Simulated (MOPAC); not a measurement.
**B2H2S2Cl4 ((Cl2B-mu-SH)2) at PM6**

Aim: the electrostatic solvation energy at fixed shape (COSMO, ethanol) of B2H2S2Cl4 ((Cl2B-mu-SH)2) at PM6, from 2 runs. 

Program for the calculation: MOPAC 23.2.5.

3 further runs of the same task are left out: 2 that didn't finish, 1 set aside as unsound or not needed.

**1. The system as given**

The species is B2H2S2Cl4 (10 atoms), meant as a singlet with charge 0. The coordinates come from a GFN2-xTB relaxation.

Bond lengths: B1–Cl2 1.766 Å, B1–Cl3 1.767 Å, B1–S4 2.074 Å, S4–B5 2.071 Å, B5–Cl6 1.767 Å, B5–Cl7 1.766 Å, B1–S8 2.075 Å, B5–S8 2.075 Å, S4–H9 1.333 Å, S8–H10 1.332 Å. Some angles: Cl2–B1–Cl3 118.3°, Cl2–B1–S4 110.3°, Cl2–B1–S8 110.6°, Cl3–B1–S4 110.5°, Cl3–B1–S8 110.4°, S4–B1–S8 94.2°, B1–S4–B5 85.9°, S4–B5–Cl6 110.3°, S4–B5–Cl7 110.7°, S4–B5–S8 94.3°.

**2. Energy and forces at PM6**

calc.mop

```
PM6 1SCF BONDS GRADIENTS DISP AUX(PRECISION=6) THREADS=1
(Cl2B-mu-SH)2, PM6

B     -0.645870 1    -1.203410 1     0.358120 1
Cl     0.265340 1    -2.707460 1     0.523490 1
Cl    -2.386940 1    -1.243300 1     0.655880 1
S      0.247210 1     0.305430 1     1.466250 1
B      0.644290 1     1.203570 1    -0.357090 1
Cl     2.385570 1     1.244850 1    -0.655220 1
Cl    -0.267460 1     2.706910 1    -0.524330 1
S     -0.244830 1    -0.305890 1    -1.469220 1
H     -0.869360 1     0.981880 1     1.733500 1
H      0.872040 1    -0.982590 1    -1.731380 1
```

Command:

```
$ mopac calc.mop
```

calc.out:

```text
MOPAC v23.2.5
PM6 CALCULATION RESULTS
[...]
           Empirical Formula: H2 B2 Cl4 S2  =    10 atoms
      MOLECULAR POINT GROUP   :   C2h
[...]
     SCF FIELD WAS ACHIEVED
[...]
                              SUM =       -155.51064 KCAL/MOL = FINAL HEAT OF FORMATION
          TOTAL ENERGY            =      -1510.50939 EV
          ELECTRONIC ENERGY       =      -5711.72932 EV
          CORE-CORE REPULSION     =       4201.21993 EV
          COSMO AREA              =        188.10 SQUARE ANGSTROMS
          COSMO VOLUME            =        207.37 CUBIC ANGSTROMS
          GRADIENT NORM           =        103.67184          =       32.78392 PER ATOM
          IONIZATION POTENTIAL    =         10.093398 EV
          HOMO LUMO ENERGIES (EV) =        -10.093 -2.228
          NO. OF FILLED LEVELS    =         24
          MOLECULAR WEIGHT        =        229.5678         POINT GROUP:  C2h
[...]
                             CARTESIAN COORDINATES
   1    B       -0.645870000    -1.203410000     0.358120000
   2   Cl        0.265340000    -2.707460000     0.523490000
   3   Cl       -2.386940000    -1.243300000     0.655880000
   4    S        0.247210000     0.305430000     1.466250000
   5    B        0.644290000     1.203570000    -0.357090000
   6   Cl        2.385570000     1.244850000    -0.655220000
   7   Cl       -0.267460000     2.706910000    -0.524330000
   8    S       -0.244830000    -0.305890000    -1.469220000
   9    H       -0.869360000     0.981880000     1.733500000
  10    H        0.872040000    -0.982590000    -1.731380000
           Empirical Formula: H2 B2 Cl4 S2  =    10 atoms
[...]
              NET ATOMIC CHARGES AND DIPOLE CONTRIBUTIONS
  ATOM NO.   TYPE          CHARGE      No. of ELECS.   s-Pop       p-Pop       d-Pop
    1          B           0.255041        2.7450     0.99522     1.74974
    2         Cl          -0.151399        7.1514     1.99211     5.15587     0.00341
    3         Cl          -0.151719        7.1517     1.99212     5.15619     0.00341
    4          S          -0.157909        6.1579     1.90026     4.11895     0.13870
    5          B           0.253870        2.7461     0.99506     1.75107
    6         Cl          -0.152445        7.1524     1.99213     5.15690     0.00341
    7         Cl          -0.151227        7.1512     1.99211     5.15571     0.00341
    8          S          -0.160757        6.1608     1.90064     4.12157     0.13855
    9          H           0.208262        0.7917     0.79174
   10          H           0.208283        0.7917     0.79172
 DIPOLE           X         Y         Z       TOTAL
 POINT-CHG.    -0.007    -0.006     0.030     0.031
 HYBRID         0.002     0.002    -0.008     0.008
 SUM           -0.005    -0.004     0.022     0.023
[...]
 * JOB ENDED NORMALLY *
[...]
```

Run time: 0.06 s. Hardware: 1 thread of Arm Neoverse N1, shared host.

**3. A single-point energy at PM6 (COSMO ethanol)**

mol.xyz

```xyz
10

B     -0.645870    -1.203410     0.358120
Cl     0.265340    -2.707460     0.523490
Cl    -2.386940    -1.243300     0.655880
S      0.247210     0.305430     1.466250
B      0.644290     1.203570    -0.357090
Cl     2.385570     1.244850    -0.655220
Cl    -0.267460     2.706910    -0.524330
S     -0.244830    -0.305890    -1.469220
H     -0.869360     0.981880     1.733500
H      0.872040    -0.982590    -1.731380
```

job.py

```python
from ase.calculators.mopac import MOPAC
from ase.io import read

mol = read("mol.xyz")
calc = MOPAC(label="job", method="PM6", task="1SCF GRADIENTS EPS=24.9 THREADS=1 AUX(PRECISION=6)", charge=0)
mol.calc = calc
epot = mol.get_potential_energy()
print(f"heat of formation: {epot:.6f} eV")
print("forces (eV/A):")
for sym, f in zip(mol.get_chemical_symbols(), mol.get_forces()):
    print(f"{sym:2s} {f[0]:10.5f} {f[1]:10.5f} {f[2]:10.5f}")
homo, lumo = calc.get_homo_lumo_levels()
print(f"HOMO {homo:.3f} eV, LUMO {lumo:.3f} eV, gap {lumo - homo:.3f} eV")
print("heat of formation (kcal/mol): %.4f" % (calc.get_final_heat_of_formation() / 0.0433641153))
```

Command:

```
$ export ASE_MOPAC_COMMAND="mopac PREFIX.mop > /dev/null 2>&1"
$ python job.py
```

The program printed:

```text
heat of formation: -7.075182 eV
forces (eV/A):
B     0.97999    1.83865   -0.54936
Cl   -0.05121   -0.20156    0.06205
Cl   -0.12843   -0.16011    0.04205
S     0.02277   -0.79283   -2.58282
B    -0.97282   -1.84208    0.52931
Cl    0.13862    0.16405   -0.04758
Cl    0.04704    0.20377   -0.05995
S    -0.04755    0.80355    2.60530
H    -0.54707    0.41785    0.41333
H     0.55867   -0.43128   -0.41233
HOMO -9.960 eV, LUMO -2.082 eV, gap 7.878 eV
heat of formation (kcal/mol): -163.1575
```

The calculator wrote job.mop:

```
PM6 1SCF GRADIENTS EPS=24.9 THREADS=1 AUX(PRECISION=6) DISP RELSCF=0.0001 
Title: ASE calculation

 B  -0.64587 1 -1.20341 1 0.35812 1
 Cl 0.26534 1 -2.70746 1 0.52349 1
 Cl -2.38694 1 -1.2433 1 0.65588 1
 S  0.24721 1 0.30543 1 1.46625 1
 B  0.64429 1 1.20357 1 -0.35709 1
 Cl 2.38557 1 1.24485 1 -0.65522 1
 Cl -0.26746 1 2.70691 1 -0.52433 1
 S  -0.24483 1 -0.30589 1 -1.46922 1
 H  -0.86936 1 0.98188 1 1.7335 1
 H  0.87204 1 -0.98259 1 -1.73138 1
```

Run time: 1.1 s. Hardware: 1 thread of Arm Neoverse N1, shared host.

**4. What came out**

Level: PM6.

```
                                                 quantity            value
                                  gas phase: total energy     -55.51020 Eh
                                 gas phase: dipole moment           0.02 D
                                   gas phase: HOMO energy        -10.09 eV
                                   gas phase: LUMO energy         -2.23 eV
                                 gas phase: HOMO–LUMO gap          7.87 eV
     gas phase: heat of formation at this unrelaxed shape  -155.5 kcal/mol
                      gas phase: largest force on an atom       2.534 eV/Å
                             COSMO, ethanol: total energy     -55.52238 Eh
                            COSMO, ethanol: dipole moment           0.03 D
                              COSMO, ethanol: HOMO energy         -9.96 eV
                              COSMO, ethanol: LUMO energy         -2.08 eV
                            COSMO, ethanol: HOMO–LUMO gap          7.88 eV
COSMO, ethanol: heat of formation at this unrelaxed shape  -163.2 kcal/mol
                 COSMO, ethanol: largest force on an atom       2.727 eV/Å
         energy change from gas to solvent at fixed shape        -0.332 eV
```

What this shows: The solvent model (COSMO, ethanol) lowers the energy by 0.33 eV (−32.0 kJ/mol) at the same shape. It holds the electrostatic part alone, without cavity or dispersion terms. The largest force (COSMO, ethanol) is 2.73 eV/Å: the shape isn't a stationary point for this species at this level. The largest force (gas phase) is 2.53 eV/Å: the shape isn't a stationary point for this species at this level. 
